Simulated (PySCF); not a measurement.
# C₈H₉N: runs on many settings, part 2 of 2

PySCF 2.14.0. Atoms count from 0. Earlier steps stand in the parts before.

**4. NMR shieldings: BLYP/3-21G**

What the job is given:

```
{"job": {"kind": "nmr", "xc": "BLYP", "basis": "3-21G", "pop": false, "scf": {"conv": 1e-08}}, "charge": 0, "multiplicity": 1}
C     -1.676032    -0.362243    -1.599147
C     -1.634730     0.483949    -0.577347
C     -0.581960     0.544710     0.428919
C     -0.557263     1.523837     1.335133
C      0.468863    -0.501038     0.420684
C      0.201580    -1.778815     0.640690
C      1.869887    -0.017470     0.120092
C      1.943570     0.381117    -1.264610
N      1.981498     0.682070    -2.366406
H     -0.907987    -1.098685    -1.766799
H     -2.481616    -0.339581    -2.312637
H     -2.416194     1.223075    -0.456150
H      0.205497     1.586106     2.093332
H     -1.314805     2.288555     1.358321
H      0.969224    -2.535019     0.635480
H     -0.800111    -2.113580     0.848916
H      2.119707     0.849028     0.739292
H      2.602111    -0.809699     0.296983
```

Method: GIAO BLYP/3-21G NMR shielding, non-relativistic, gas phase.

Output:

```text
final grid: 149008 points
cycle   1  E = -362.6674652465  dE =  8.738e-01  |g| = 6.092e-01  |ddm| = 4.554e+00
cycle   2  E = -362.3496129934  dE =  3.179e-01  |g| = 1.302e+00  |ddm| = 2.027e+00
cycle   3  E = -362.7209489754  dE = -3.713e-01  |g| = 4.323e-01  |ddm| = 1.525e+00
cycle   4  E = -362.7648170206  dE = -4.387e-02  |g| = 2.890e-02  |ddm| = 4.247e-01
cycle   5  E = -362.7649828060  dE = -1.658e-04  |g| = 1.599e-02  |ddm| = 6.246e-02
cycle   6  E = -362.7650253547  dE = -4.255e-05  |g| = 1.000e-02  |ddm| = 2.535e-02
cycle   7  E = -362.7650534816  dE = -2.813e-05  |g| = 2.270e-03  |ddm| = 1.242e-02
cycle   8  E = -362.7650546791  dE = -1.198e-06  |g| = 1.169e-03  |ddm| = 3.494e-03
cycle   9  E = -362.7650550493  dE = -3.703e-07  |g| = 2.517e-04  |ddm| = 1.409e-03
cycle  10  E = -362.7650550660  dE = -1.664e-08  |g| = 7.866e-05  |ddm| = 3.900e-04
cycle  11  E = -362.7650550666  dE = -5.690e-10  |g| = 6.179e-05  |ddm| = 1.373e-04
converged SCF energy = -362.7650550666

GIAO shielding tensors (ppm)
atom      isotropic    diamagn.    paramagn.     s11        s22        s33       span
  0 C       95.661     255.531    -159.870     11.977     90.416    184.590    172.613
  1 C       79.817     250.019    -170.202     -6.225     84.161    161.517    167.742
  2 C       70.455     248.527    -178.072    -12.555     64.531    159.390    171.945
  3 C       98.614     254.353    -155.739     24.427    100.194    171.222    146.795
  4 C       78.786     247.720    -168.934    -12.121     87.302    161.176    173.297
  5 C       95.953     254.240    -158.287     14.554    103.005    170.299    155.745
  6 C      172.198     244.275     -72.077    161.888    164.139    190.568     28.680
  7 C      103.340     252.789    -149.449     10.177     12.296    287.547    277.370
  8 N       22.025     346.445    -324.419   -123.826   -108.942    298.845    422.671
  9 H       27.174      33.058      -5.884     24.649     26.260     30.613      5.964
 10 H       27.609      30.700      -3.091     26.106     27.199     29.521      3.415
 11 H       26.756      31.802      -5.046     25.594     26.023     28.651      3.056
 12 H       28.003      32.083      -4.080     24.956     27.200     31.853      6.897
 13 H       27.866      32.030      -4.164     25.369     27.282     30.946      5.578
 14 H       27.534      31.938      -4.405     24.436     27.182     30.983      6.547
 15 H       27.850      32.086      -4.236     24.591     27.018     31.941      7.349
 16 H       29.800      29.726       0.074     26.195     28.837     34.367      8.172
 17 H       30.028      30.842      -0.815     26.287     28.925     34.871      8.584
```

Run time: 61 s. Hardware: 1 thread, shared host.

The references, computed at this level on geometries of the same kind, shield at (ppm): 1H TMS 33.27, 13C TMS 201.8, 15N NH3 261.7. Their shielding less the atom's gives the shift. The references are single molecules in the gas phase, so shifts against H2O, NH3, PH3, H3PO4 or CFCl3 are not on the usual liquid scales and can be off by tens of ppm. Atoms listed in one row are averaged.

| atoms | environment | σ (ppm) | δ (ppm) |
| --- | --- | --- | --- |
| C2 | fully substituted alkene carbon | 70.5 | 131.4 |
| C4 | fully substituted alkene carbon | 78.8 | 123.0 |
| C1 | alkene CH | 79.8 | 122.0 |
| C0 | terminal =CH2 carbon | 95.7 | 106.2 |
| C5 | terminal =CH2 carbon | 96.0 | 105.9 |
| C3 | terminal =CH2 carbon | 98.6 | 103.2 |
| C7 | nitrile carbon | 103.3 | 98.5 |
| C6 | allylic sp3 CH2 | 172.2 | 29.6 |
| H11 | hydrogen on an alkene CH | 26.76 | 6.52 |
| H9 | hydrogen on a terminal =CH2 carbon | 27.17 | 6.10 |
| H14 | hydrogen on a terminal =CH2 carbon | 27.53 | 5.74 |
| H10 | hydrogen on a terminal =CH2 carbon | 27.61 | 5.66 |
| H15 | hydrogen on a terminal =CH2 carbon | 27.85 | 5.42 |
| H13 | hydrogen on a terminal =CH2 carbon | 27.87 | 5.41 |
| H12 | hydrogen on a terminal =CH2 carbon | 28.00 | 5.27 |
| H16, H17 | hydrogen on an allylic sp3 CH2 | 29.91 | 3.36 |
| N8 | nitrile nitrogen | 22.0 | 239.7 |

Orbitals, density, ELF and potential are computed afterwards from the orbital file.

Frontier orbitals at BLYP/3-21G, with the share of their density that lies nearest to each atom:

```csv
orbital,energy (eV),lies on
HOMO,-5.36,"C0, C3 about 25 % each; C1, C2 about 12 % each"
LUMO,-1.36,"C3 26 %; C0, C2 about 18 % each; C1 9 %"
```

ELF in a plane through or near 8 of the atoms.

Ten even steps from '0' (0.00) to '9' (1.00):
```
0000000000000000000000000000
0000000000000000000000000000
0000000000000000011000000000
0000000000045211488500000000
0000000000389855999930000000
0000000000079975999800000000
0000001672004641653000000000
0000002798400588510499830000
0000012587522542555999960000
0000267752676775942799720000
0000799996776642453641000000
0000699973235410266652100000
0000167520012103752388740000
0000000000000019997799971000
0000000000000039985357730000
0000000000000015520001000000
0000000000000000000000000000
0000000000000000000000000000
0000000000000000000000000000
0000000000000000000000000000
```
The map spans 10.8 Å across and 10.6 Å up, centred on the molecule. Atoms in the plane (x, y in Å): C0 (1.9, -1.3), C1 (1.8, 0.0), C2 (0.5, 0.8), C3 (0.5, 2.1), H9 (1.0, -1.9), H11 (2.6, 0.7), H13 (1.4, 2.7), H17 (-2.7, -0.4).

On the surface of density 0.002 e/bohr³ the electrostatic potential runs from -1.99 V near N8 to 1.22 V near H17.

**5. Shielding tensors: PBE/def2-SVP**

Settings changed since step 4:

```diff
@@ -1,2 +1,2 @@
-{"job": {"kind": "nmr", "xc": "BLYP", "basis": "3-21G", "pop": false, "scf": {"conv": 1e-08}}, "charge": 0, "multiplicity": 1}
+{"job": {"kind": "nmr", "xc": "PBE", "basis": "def2-SVP", "pop": true, "scf": {"guess": "sap"}}, "charge": 0, "multiplicity": 1}
 C     -1.676032    -0.362243    -1.599147
```

With the program's defaults for keys left out, this is: GIAO PBE/def2-SVP NMR shielding, non-relativistic, gas phase.

Output:

```text
final grid: 149008 points
cycle   1  E = -294.4470144948  dE =  6.236e+01  |g| = 1.085e+01  |ddm| = 5.925e+01
cycle   2  E = -253.0003553698  dE =  4.145e+01  |g| = 1.505e+01  |ddm| = 6.764e+01
cycle   3  E = -337.0609813992  dE = -8.406e+01  |g| = 6.326e+00  |ddm| = 4.967e+01
cycle   4  E = -328.2814485440  dE =  8.780e+00  |g| = 9.013e+00  |ddm| = 2.518e+01
cycle   5  E = -360.7731965105  dE = -3.249e+01  |g| = 3.483e+00  |ddm| = 2.086e+01
cycle   6  E = -355.7937482149  dE =  4.979e+00  |g| = 4.036e+00  |ddm| = 7.059e+00
cycle   7  E = -363.8303019707  dE = -8.037e+00  |g| = 1.093e+00  |ddm| = 6.635e+00
cycle   8  E = -363.9617175820  dE = -1.314e-01  |g| = 8.551e-01  |ddm| = 2.345e+00
cycle   9  E = -364.0939016146  dE = -1.322e-01  |g| = 5.511e-01  |ddm| = 1.382e+00
cycle  10  E = -364.1686482431  dE = -7.475e-02  |g| = 2.366e-01  |ddm| = 7.974e-01
cycle  11  E = -364.1818390333  dE = -1.319e-02  |g| = 8.038e-02  |ddm| = 2.744e-01
cycle  12  E = -364.1832263122  dE = -1.387e-03  |g| = 3.318e-02  |ddm| = 9.295e-02
cycle  13  E = -364.1834908195  dE = -2.645e-04  |g| = 9.536e-03  |ddm| = 4.001e-02
cycle  14  E = -364.1835066083  dE = -1.579e-05  |g| = 5.493e-03  |ddm| = 1.305e-02
cycle  15  E = -364.1835140097  dE = -7.401e-06  |g| = 1.434e-03  |ddm| = 6.310e-03
cycle  16  E = -364.1835146023  dE = -5.927e-07  |g| = 2.914e-04  |ddm| = 2.408e-03
cycle  17  E = -364.1835146217  dE = -1.939e-08  |g| = 1.124e-04  |ddm| = 5.441e-04
cycle  18  E = -364.1835146226  dE = -8.246e-10  |g| = 9.852e-05  |ddm| = 2.292e-04
cycle  19  E = -364.1835146248  dE = -2.257e-09  |g| = 4.191e-05  |ddm| = 1.310e-04
cycle  20  E = -364.1835146252  dE = -3.502e-10  |g| = 1.889e-05  |ddm| = 5.238e-05
converged SCF energy = -364.1835146252

GIAO shielding tensors (ppm)
atom      isotropic    diamagn.    paramagn.     s11        s22        s33       span
  0 C       75.401     258.048    -182.648    -18.122     65.363    178.961    197.083
  1 C       56.237     248.378    -192.141    -41.225     57.870    152.067    193.292
  2 C       45.224     257.164    -211.940    -50.074     35.375    150.371    200.444
  3 C       79.386     255.068    -175.682     -1.940     76.550    163.549    165.489
  4 C       55.627     264.101    -208.474    -48.202     62.208    152.876    201.078
  5 C       76.479     255.497    -179.018    -13.957     80.617    162.776    176.733
  6 C      164.118     256.299     -92.181    150.577    157.580    184.197     33.620
  7 C       86.351     273.191    -186.840    -14.944    -12.618    286.615    301.559
  8 N       -1.467     331.478    -332.945   -156.305   -141.042    292.947    449.252
  9 H       25.748      37.396     -11.648     22.690     25.097     29.457      6.767
 10 H       26.231      30.044      -3.813     24.527     25.799     28.366      3.838
 11 H       25.077      32.226      -7.149     22.887     24.212     28.131      5.244
 12 H       26.698      33.774      -7.076     23.310     26.031     30.752      7.443
 13 H       26.494      32.621      -6.127     23.932     26.007     29.543      5.611
 14 H       26.281      32.797      -6.516     22.916     26.186     29.739      6.824
 15 H       26.659      34.403      -7.744     23.158     25.964     30.856      7.698
 16 H       28.623      30.372      -1.749     25.382     27.508     32.978      7.597
 17 H       28.753      27.925       0.829     25.634     27.673     32.953      7.319
```

It took 2.5 min on 1 thread, shared host.

Key values: δ C2 146.9, C4 136.5, C1 135.9, C0 116.8, H11 6.60, H9 5.93 ppm.

**6. TDDFT and polarisability: BHandHLYP/def2-SVPD**

Settings changed since step 5:

```diff
@@ -1,2 +1,2 @@
-{"job": {"kind": "nmr", "xc": "PBE", "basis": "def2-SVP", "pop": true, "scf": {"guess": "sap"}}, "charge": 0, "multiplicity": 1}
+{"job": {"kind": "uv", "xc": "BHandHLYP", "basis": "def2-SVPD", "nstates": 25, "ntriplets": 0, "tda": false}, "charge": 0, "multiplicity": 1}
 C     -1.676032    -0.362243    -1.599147
```

With the program's defaults for keys left out, this is: TDDFT BHandHLYP/def2-SVPD, vertical, gas phase, core orbitals frozen in the response.

Output:

```text
coarse grid: 15336 points
cycle   1  E = -364.3224322586  dE =  1.492e+00  |g| = 5.224e-01  |ddm| = 8.876e+00
cycle   2  E = -364.2662458684  dE =  5.619e-02  |g| = 7.842e-01  |ddm| = 2.130e+00
cycle   3  E = -364.4013307488  dE = -1.351e-01  |g| = 8.124e-02  |ddm| = 1.171e+00
cycle   4  E = -364.4028368111  dE = -1.506e-03  |g| = 3.657e-02  |ddm| = 2.909e-01
cycle   5  E = -364.4031966879  dE = -3.599e-04  |g| = 4.690e-03  |ddm| = 1.233e-01
cycle   6  E = -364.4032011689  dE = -4.481e-06  |g| = 2.806e-03  |ddm| = 1.803e-02
final grid: 149008 points
cycle   7  E = -364.4523813734  dE = -3.023e-05  |g| = 4.539e-03  |ddm| = 1.937e-01
cycle   8  E = -364.4523790681  dE =  2.305e-06  |g| = 5.575e-03  |ddm| = 3.335e-02
cycle   9  E = -364.4523870968  dE = -8.029e-06  |g| = 6.836e-04  |ddm| = 1.283e-02
cycle  10  E = -364.4523871900  dE = -9.314e-08  |g| = 3.186e-04  |ddm| = 1.504e-03
cycle  11  E = -364.4523872094  dE = -1.944e-08  |g| = 1.171e-04  |ddm| = 9.169e-04
cycle  12  E = -364.4523872130  dE = -3.593e-09  |g| = 1.835e-05  |ddm| = 3.711e-04
cycle  13  E = -364.4523872131  dE = -8.481e-11  |g| = 8.901e-06  |ddm| = 5.989e-05
converged SCF energy = -364.4523872131

Static polarisability (au): isotropic 96.839, principal 84.781 91.900 113.836

Singlet excitations
state   eV       nm        f      main configurations
  1   5.6505    219.4   0.38500   H->L 0.92
  2   5.8683    211.3   0.08143   H->L+1 0.90
  3   6.5576    189.1   0.09091   H-1->L 0.93
  4   6.6261    187.1   0.00357   H->L+2 0.78, H->L+3 0.11
  5   7.1144    174.3   0.00063   H->L+3 0.43, H->L+4 0.31
  6   7.3458    168.8   0.02801   H->L+4 0.50, H->L+3 0.34
  7   7.4194    167.1   0.22822   H-1->L+1 0.79
  8   7.5637    163.9   0.00400   H->L+5 0.32, H->L+7 0.13, H-2->L 0.10
  9   7.5919    163.3   0.07449   H->L+5 0.14, H->L+6 0.09
 10   7.6571    161.9   0.00322   H-5->L 0.46, H-3->L 0.18, H-2->L 0.14
 11   7.7729    159.5   0.03031   H->L+6 0.51
 12   7.9057    156.8   0.01902   H-4->L 0.16, H->L+7 0.13, H-3->L+1 0.11
 13   7.9534    155.9   0.05932   H-1->L+2 0.50
 14   8.0166    154.7   0.00665   H->L+7 0.52, H->L+5 0.10
 15   8.0879    153.3   0.01797   H-2->L 0.22, H-3->L 0.14, H->L+5 0.12
 16   8.0990    153.1   0.00434   H-1->L+2 0.13, H->L+6 0.12, H-3->L+6 0.10
 17   8.2773    149.8   0.03367   H->L+8 0.53, H->L+9 0.10, H->L+5 0.08
 18   8.3301    148.8   0.00358   H->L+9 0.28, H-5->L+1 0.13
 19   8.3906    147.8   0.00045   H->L+9 0.22, H->L+8 0.17, H-2->L+1 0.12
 20   8.5630    144.8   0.00053   H->L+10 0.36, H->L+11 0.18, H->L+9 0.09
 21   8.6072    144.0   0.00734   H-2->L+1 0.28, H-4->L+1 0.21, H-3->L+1 0.13
 22   8.6769    142.9   0.00124   H-1->L+3 0.27, H->L+11 0.17, H->L+10 0.09
 23   8.6869    142.7   0.01416   H-4->L 0.52, H-2->L 0.13
 24   8.7612    141.5   0.00364   H-1->L+4 0.44, H-1->L+5 0.16, H-1->L+7 0.15
 25   8.8106    140.7   0.01050   H-3->L 0.35, H-5->L 0.17
```

Wall time 3.8 min (1 thread, shared host).

The orbitals next to the gap, with their largest atomic shares:

```
orbital      eV                      atoms
 HOMO−3  -10.67   N8 35 %, C7 27 %, C2 9 %
 HOMO−2  -10.61  N8 20 %, C7 14 %, C1 13 %
 HOMO−1   -9.21   C5 32 %, C4 31 %, C1 8 %
   HOMO   -7.73  C3 24 %, C0 21 %, C1 17 %
   LUMO   -0.11  C3 24 %, C0 18 %, C2 18 %
 LUMO+1    0.57   C5 22 %, C4 22 %, C6 7 %
 LUMO+2    0.97  C5 14 %, C6 12 %, C3 11 %
```

With each of the 25 states as a Gaussian band of 0.4 eV half-width at 1/e, the curve within the window shown has maxima at 218 nm (ε 18,000), 165 nm (ε 15,000) L/(mol cm). Beyond the last state computed it falls off for lack of states. The curve at chosen wavelengths:

(nm, ε (L/mol/cm)): (136, 601), (140, 1560), (145, 2908), (149, 4621), (153, 7122), (158, 10976), (162, 14011), (167, 14378), (171, 10921), (175, 6725), (180, 4010), (184, 3848), (188, 4156), (193, 4282), (197, 4718), (201, 6313), (206, 10241), (210, 14043), (214, 17045), (219, 18114), (223, 16582), (228, 12713), (232, 9188), (236, 6073), (241, 3234), (245, 1802)

Leading natural transition orbitals of singlet state 1: the hole lies on C0, C3 about 22 % each; C1, C2 about 12 % each; C5 7 %; the particle on C2, C3 about 17 % each; C0, C4 about 9 % each; H12, H13 about 8 % each.

Further results of this job:

```
           property  computed
  dipole moment (D)      3.74
polarisability (Å³)     14.35
 HOMO–LUMO gap (eV)      7.61
      −ε(HOMO) (eV)      7.73
```

**7. Comparing the runs: spin-spin couplings**

Couplings (Hz), each a mean over the pairs like the one named, with basis size and wall time:

| run | C1–H11 | C3–H13 | C0–H10 | C5–H15 | C3–H12 | C0–H9 | C5–H14 | functions | time |
| --- | --- | --- | --- | --- | --- | --- | --- | --- | --- |
| KT3/MINI | 86.4 | 86.3 | 86.1 | 85.5 | 85.5 | 85.1 | 84.5 | 54 | 22 s |
| PBE0/pcseg-1 | 156.8 | 166.1 | 164.2 | 164.1 | 161.9 | 161.9 | 162.6 | 171 | 66 s |

**8. Side by side: NMR shifts**

Shifts (ppm) of some atoms, chosen among heavy atoms and hydrogens apart, means over like atoms, with basis size and wall time:

| run | C2 | C4 | C1 | C0 | H15 | H16 | N8 | functions | time |
| --- | --- | --- | --- | --- | --- | --- | --- | --- | --- |
| BLYP/3-21G | 131.4 | 123.0 | 122.0 | 106.2 | 5.42 | 3.36 | 239.7 | 99 | 61 s |
| PBE/def2-SVP | 146.9 | 136.5 | 135.9 | 116.8 | 5.02 | 2.99 | 271.8 | 171 | 2.5 min |

**9. Results**

This closing draws on all 2 parts.

| quantity | value |
| --- | --- |
| largest coupling of the table (KT3/MINI) | 1J(C,H) C1–H11, 86.4 Hz |
| 13C shifts against TMS (BLYP/3-21G) | 131.4, 123.0, 122.0, 106.2, 105.9, 103.2, 98.5, 29.6 ppm |
| 1H shifts against TMS (BLYP/3-21G, means over atoms taken as alike) | 6.52, 6.10, 5.74, 5.66, 5.42, 5.41, 5.27, 3.36 ppm |
| 15N shifts against NH3 (BLYP/3-21G) | 239.7 ppm |
| surface potential, least and greatest | -1.99 V and 1.22 V |
| lowest singlet (BHandHLYP/def2-SVPD) | 5.65 eV (219 nm), f = 0.385 |
| range of J(C1,H11), mean over like pairs | 86.4 to 156.8 Hz |
| range of the shift of N8 | 239.7 to 271.8 ppm |
| property runs in this session | 5, of which 0 failed and 1 gave unsound results |

What this shows: Single values in the summary come from the first run of each kind that ended normally (KT3/MINI; BLYP/3-21G; BHandHLYP/def2-SVPD), which need not be the best level. A minimal basis gives no usable values, so read them as a test of settings alone. In the run at KT3/MINI, the largest coupling of the table is C1–H11, 86.4 Hz, of which the Fermi-contact term gives 85.3 Hz. Couplings across rotatable bonds belong to this one conformer; where others are populated, the observed values are averages. At BLYP/3-21G: The widest tensor belongs to N8: span 423 ppm, with a paramagnetic part of -324 ppm. At BLYP/3-21G, counted by nearest atom on the grid, the HOMO lies on C0, C3 about 25 % each; C1, C2 about 12 % each, the LUMO on C3 26 %; C0, C2 about 18 % each. The lowest singlet, at 5.65 eV, is HOMO→LUMO 0.92 and is bright. The coupling C1–H11, as a mean over pairs of its kind, runs from 86.4 Hz (KT3/MINI) to 156.8 Hz (PBE0/pcseg-1). Across the 2 runs the shift of N8 moves most, between 239.7 (BLYP/3-21G) and 271.8 ppm (PBE/def2-SVP). Couplings from bases without tight functions are rough.
